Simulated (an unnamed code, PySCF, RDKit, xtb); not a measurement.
**Solving CH6AlOSn+, step by step**

Task: start from the formula CH6AlOSn+ (charge +1), draw up candidate structures, narrow them down in stages, and characterise the one that lies lowest at 298.15 K.

Plan: many cheap relaxations first (GFN2-xTB), then density-functional screening, relaxation at r2SCAN-D4/def2-SVP, vibrations and a final energy. The numbers are computed, not measured.

3 further runs of the same task are left out: 3 set aside as unsound or not needed.

## 1. Possible bonding patterns

A program enumerates the bonding patterns with one Lewis structure each (two rings at most, one unusual centre or charged pair), with their diastereomers. O–O, O–halogen and N–halogen bonds and N–N–N chains are not drawn. That gives 69 candidates.

c031 [OH][AlH][CH+][SnH3]; c042 [AlH2][Sn@@H]1[CH2][OH+]1; c064 O[CH2][SnH+][AlH2]; c075 [CH3][SnH2][Al+][OH]; c082 [CH3][Al]([OH])[SnH2+]; c131 [OH][SnH2][CH+][AlH2]; c134 [AlH2][CH2][O][SnH2+]; c138 [CH2]1[OH+][AlH][SnH2]1; c152 [CH3][SnH2][O][AlH+]; c154 [OH2+][C]([AlH2])=[SnH2]; c162 [AlH2][C@@H]1[OH+][SnH2]1; c166 O[CH2][SnH2][AlH+]; c187 C[O][SnH+][AlH2]; c191 [OH2+][Sn@@H]1[CH2][AlH]1; c215 [SnH3][C@@H]1[OH+][AlH]1; c221 [AlH2][O][CH+][SnH3]; c226 [CH2+][SnH2][O][AlH2]; c233 [SnH3][O+]1[CH2][AlH]1; c240 [OH][Al+][CH2][SnH3]; c243 [OH2+][C@@H]1[AlH][SnH2]1; c253 [OH2+][Al]1[CH2][SnH2]1; c260 O[CH+][AlH][SnH3]; c262 [CH2+][Al]([OH])[SnH3]; c269 O[C+]([AlH2])[SnH3]; c273 [CH3][Al+][O][SnH3]; c297 C[O+]1[AlH][SnH2]1; c300 C[O][Al+][SnH3]; c305 [AlH2][CH+][O][SnH3]; c344 [CH2+][Sn@H]([OH])[AlH2]; c345 O[C@H]([AlH+])[SnH3]; c391 [CH3][Sn@@H]1[OH+][AlH]1; c407 [CH3][Al+][SnH2][OH]; c412 O[C@H]([AlH2])[SnH2+]; c421 [CH2]=[SnH][OH+][AlH2]; c433 [AlH2][O][CH2][SnH2+]; c436 [CH3][Sn+]([OH])[AlH2]; c463 O[CH2][AlH][SnH2+]; c469 [CH3][SnH+][AlH][OH]; c541 [SnH3][Al]1[CH2][OH+]1; c555 [CH3][Al]1[OH+][SnH2]1; and 29 more.

Candidates are built by distance geometry, with a force field where one applies, in up to four conformers (letters a to d). 9 starts with atoms placed at random are added, to find patterns that the rules miss.

## 2. Cheap relaxation of all starts

All 102 starts are relaxed the same way. One of them, c273a (enumerated, embedded by distance geometry and UFF), in full:

Input file start.xyz:

```xyz
10
c273a
C     -2.305475    -0.071447    -0.185775
Al    -0.491967    -0.893336    -0.255630
O      1.212797    -1.632388    -0.403522
Sn     2.311741    -0.553637     0.894748
H     -2.565923     0.318194    -1.209271
H     -2.247018     0.736588     0.495304
H     -3.033004    -0.876533     0.129674
H      2.325406     1.118470     0.398451
H      1.596458    -0.644850     2.521555
H      3.909351    -1.121919     0.918631
```

The run is started by

```bash
xtb start.xyz --gfn 2 --opt --chrg 1
```

The log of the run, shortened:

```text
* xtb version 6.7.1
[...]
          :  # basis functions                  34          :
[...]
          :  # electrons                        22          :
[...]
          :  Hamiltonian                  GFN2-xTB          :
[...]
          :  net charge                          1          :
          :  unpaired electrons                  0          :
[...]
   *** convergence criteria satisfied after 16 iterations ***
[...]
   *** GEOMETRY OPTIMIZATION CONVERGED AFTER 26 ITERATIONS ***
[...]
   *** convergence criteria satisfied after 3 iterations ***
[...]
         ::                     SUMMARY                     ::
         :::::::::::::::::::::::::::::::::::::::::::::::::::::
         :: total energy             -12.039416297342 Eh    ::
         :: gradient norm              0.000249940514 Eh/a0 ::
         :: HOMO-LUMO gap              3.440836204142 eV    ::
         ::.................................................::
         :: SCC energy               -12.134082611721 Eh    ::
         :: -> isotropic ES            0.129632424035 Eh    ::
         :: -> anisotropic ES         -0.014192873922 Eh    ::
         :: -> anisotropic XC         -0.013442641463 Eh    ::
         :: -> dispersion             -0.004024876162 Eh    ::
         :: repulsion energy           0.094666314379 Eh    ::
         :: add. restraining           0.000000000000 Eh    ::
         :: total charge               1.000000000000 e     ::
         :::::::::::::::::::::::::::::::::::::::::::::::::::::
[...]
        11        2.0000           -0.5951975             -16.1961 (HOMO)
        12                         -0.4687491             -12.7553 (LUMO)
[...]
          | TOTAL ENERGY              -12.039416297342 Eh   |
          | GRADIENT NORM               0.000249940514 Eh/α |
          | HOMO-LUMO GAP               3.440836204142 eV   |
           -------------------------------------------------
[...]
```

## 3. The minima found

102 of the 102 relaxations converged; 20 ended on a minimum already found. 82 distinct structures remain, the lowest 22 here:

| label | start | SMILES after | spin | energy (kcal/mol) | note |
| --- | --- | --- | --- | --- | --- |
| c340 | random | [CH3][O][AlH2].[SnH] ‡ | singlet | -2.9 | fell apart |
| c738 | random | [CH3][Sn].[OH][AlH2] ‡ | singlet | -2.4 | fell apart |
| c436a | drawn | [CH3][Sn].[OH][AlH2] ‡ | singlet | -2.3 | fell apart |
| c264 | random | [CH3][AlH2]1[OH][Sn]1 ‡ | singlet | 0.0 |  |
| c637a | drawn | [CH3][AlH][OH].[SnH] ‡ | singlet | 2.8 | fell apart |
| c187a | drawn | [CH3][O][AlH2].[SnH] ‡ | singlet | 7.9 | fell apart |
| c286 | random and drawn | [CH3][Sn].[H][H].[OH][Al] ‡ | singlet | 12.2 | fell apart |
| c274 | random | [CH3][Sn].[H][H].[O][AlH] ‡ | singlet | 19.2 | fell apart |
| c437 | random | [H][H].[OH][AlH][CH2][Sn] ‡ | singlet | 20.5 | fell apart |
| c082a | drawn | [CH3][Al]([OH])[SnH2+] | singlet | 25.2 |  |
| c469b | drawn | [CH3][SnH+][AlH][OH] | singlet | 25.2 |  |
| c391a | drawn | [CH3][SnH+][AlH][OH] | singlet | 25.4 | bonds changed |
| c555a | drawn | [CH3][Al]([OH])[SnH2+] | singlet | 25.5 | bonds changed |
| c594a | drawn | [CH2][O][AlH3][SnH] ‡ | singlet | 28.7 | bonds changed |
| c166b | drawn | [CH2]1[OH][AlH3][Sn]1 ‡ | singlet | 31.1 | bonds changed |
| c675b | drawn | C[O][AlH][SnH2+] | singlet | 35.7 | bonds changed |
| c955a | drawn | C[O][AlH][SnH2+] | singlet | 36.2 |  |
| c072 | random | [CH3][OH][AlH][SnH] ‡ | singlet | 37.7 |  |
| c162a | drawn | [CH2]1[OH][AlH2]1.[SnH] ‡ | singlet | 37.8 | fell apart |
| c667b | drawn | [OH2][AlH2]1[CH2][Sn]1 ‡ | singlet | 38.1 | bonds changed |
| c841a | drawn | [OH2][AlH2]1[CH2][Sn]1 ‡ | singlet | 38.2 | bonds changed |
| c853a | drawn | [SnH][AlH2]1[CH2][OH]1 ‡ | singlet | 38.6 | bonds changed |

‡ marks the bonded skeleton alone, with all bonds drawn single: no Lewis structure was assigned that passes a check against the bond lengths.

## 4. Screening with a density functional

A choice of the minima (the low ones first, few conformers of a pattern, up to a cap) and the lowest that fell apart get a single point at r2SCAN-D4/def2-SVP on the tight-binding geometry, and one at HF/STO-3G for comparison. The lowest singlets are also tried as triplets at the same geometry (label ending in t). The first, c264:

Input file input.yaml:

```yaml
crystal:
  periodic: [false, false, false]
  atoms:
    - symbol: C
      position_ang: [-0.167623, -0.891355, -1.560753]
    - symbol: Al
      position_ang: [0.090360, 0.175366, 0.060097]
    - symbol: O
      position_ang: [1.021636, 1.675718, -0.004452]
    - symbol: Sn
      position_ang: [0.569886, 1.845966, 2.367581]
    - symbol: H
      position_ang: [0.282058, -0.404953, -2.434547]
    - symbol: H
      position_ang: [1.485886, 2.162127, -0.684893]
    - symbol: H
      position_ang: [-1.227462, -1.046272, -1.774415]
    - symbol: H
      position_ang: [-1.163217, 0.866012, 1.128000]
    - symbol: H
      position_ang: [0.285318, -1.880469, -1.460572]
    - symbol: H
      position_ang: [0.838328, -0.349680, 1.600374]
basis:
  gaussian:
    orbitals: def2-SVP
total_charge: 1
hamiltonian:
  xc: r2scan
  dispersion: d4
scf:
  lower_state_search: off
```

The run is started by

```bash
dft run input.yaml --threads 2 --pin off --max-ram 4350MiB --events-out events.jsonl --progress --plain --runs-dir runs
```

The log of the run, shortened:

```text
Warning: RAYON_NUM_THREADS=2 ignored (pool sized by the plan → 2); use --threads N
Functional definition: r2SCAN
  name "r2SCAN"
[...]
1133 factors; their error is unknown
[...]
mean field -15599.91626214 eV, -573.2863486308 hartree, gradient 6.3e-6 eV, S^2 0.000000; 0 other end points of the search recorded, 0 dependent functions left out
reference -15599.91627450 eV, -573.2863490849 hartree; 27, 27 occupied and 75, 75 virtual orbitals, 1133 factors
Total energy: -15599.96150696 eV, -573.2880113471 hartree
Checks for a lower state left out: stability, starts, cluster_reference, orbital_swaps, neighbouring_geometries, increment
```

Run time: 3.6 s. Hardware: 2 threads of Intel Xeon at 2.50GHz (Skylake/Cascade Lake), shared host.

Relative energies in kcal/mol, each column from its lowest structure that stays in one piece:

| label | SMILES | spin | GFN2-xTB | HF/STO-3G | r2SCAN-D4/def2-SVP |
| --- | --- | --- | --- | --- | --- |
| c264 | [CH3][AlH2]1[OH][Sn]1 ‡ | singlet | 0.0 | 24.8 | 0.0 |
| c082a | [CH3][Al]([OH])[SnH2+] | singlet | 25.2 | 5.6 | 20.2 |
| c391a | [CH3][SnH+][AlH][OH] | singlet | 25.4 | 0.0 | 21.6 |
| c469b | [CH3][SnH+][AlH][OH] | singlet | 25.2 | 0.4 | 22.0 |
| c340 | [CH3][O][AlH2].[SnH] ‡ | singlet | -2.9 | 94.3 | 64.6 |
| c082at | [CH3][Al]([OH])[SnH2+] | triplet | – | – | 67.4 |
| c391at | [CH3][SnH+][AlH][OH] | triplet | – | – | 71.1 |
| c264t | [CH3][AlH2]1[OH][Sn]1 ‡ | triplet | – | – | 73.3 |

‡ marks the bonded skeleton alone, with all bonds drawn single: no Lewis structure was assigned that passes a check against the bond lengths.

(Part 1 of 3 ends here.)
